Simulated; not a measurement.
# Ionisation of Cf³⁺: one atom, several choices of relativity

One table from this session's results is given with a row withheld; the runs are named, their logs left out.

Program: a radial shooting solver on a logarithmic mesh, Libxc functionals. Level of theory: Kohn-Sham, BLYP, spin-unpolarised, spherical densities. These are calculated values, not measurements, unless marked.

**The system**

```
element       : californium (Z = 98)
charge        : +3
electrons     : 95
configuration : [Rn] 5f9
ion           : Cf⁴⁺, [Rn] 5f8
choices       : non-relativistic; scalar-relativistic; Dirac, 2j+1 shares; Dirac, low j first; scalar-relativistic, finite nucleus; Dirac, 2j+1 shares, finite nucleus; Dirac, c × 5; Dirac, c × 1.5; Dirac, c × 100
```

The first run:

Input:

```text
Z 98
configuration [Rn] 5f9 7s0 6d0
relativity non-relativistic
functional b88,lyp
spin unpolarised
nucleus point
```

Among the steps run: non-relativistic: Cf³⁺.

One table of the session follows, with a row left open; its other results are not shown here.

It belongs to the step «non-relativistic: Cf³⁺». From the orbitals of this run (lengths in bohr):

| level | <r> | outermost maximum (interpolated) | 90 % within | nodes |
| --- | --- | --- | --- | --- |
| 5s | 0.6822 | 0.651 | 0.960 | 4 |
| 5p | 0.7071 | 0.667 | 1.00 | 3 |
| 5d | 0.7734 | 0.707 | 1.12 | 2 |
| 6s | ? | ? | ? | ? |
| 6p | 1.697 | 1.51 | 2.44 | 4 |
| 5f | 1.044 | 0.828 | 1.63 | 1 |
| 6d | 2.313 | 1.95 | 3.42 | 3 |
| 7s | 3.427 | 3.22 | 4.79 | 6 |

Q: Estimate the row for 6s from the others.

As computed: <r>: 1.523; outermost maximum (interpolated): 1.39; 90 % within: 2.16; nodes: 5. In the column «<r>» it lies between 5f (1.044) and 6p (1.697).

Caveats from the session: Spin polarisation and multiplet splitting of open shells are left out at every level.

Cost: 18 timed runs behind this took 0.14 to 0.23 s of wall time each (median 0.2 s), on one thread (processor not recorded).
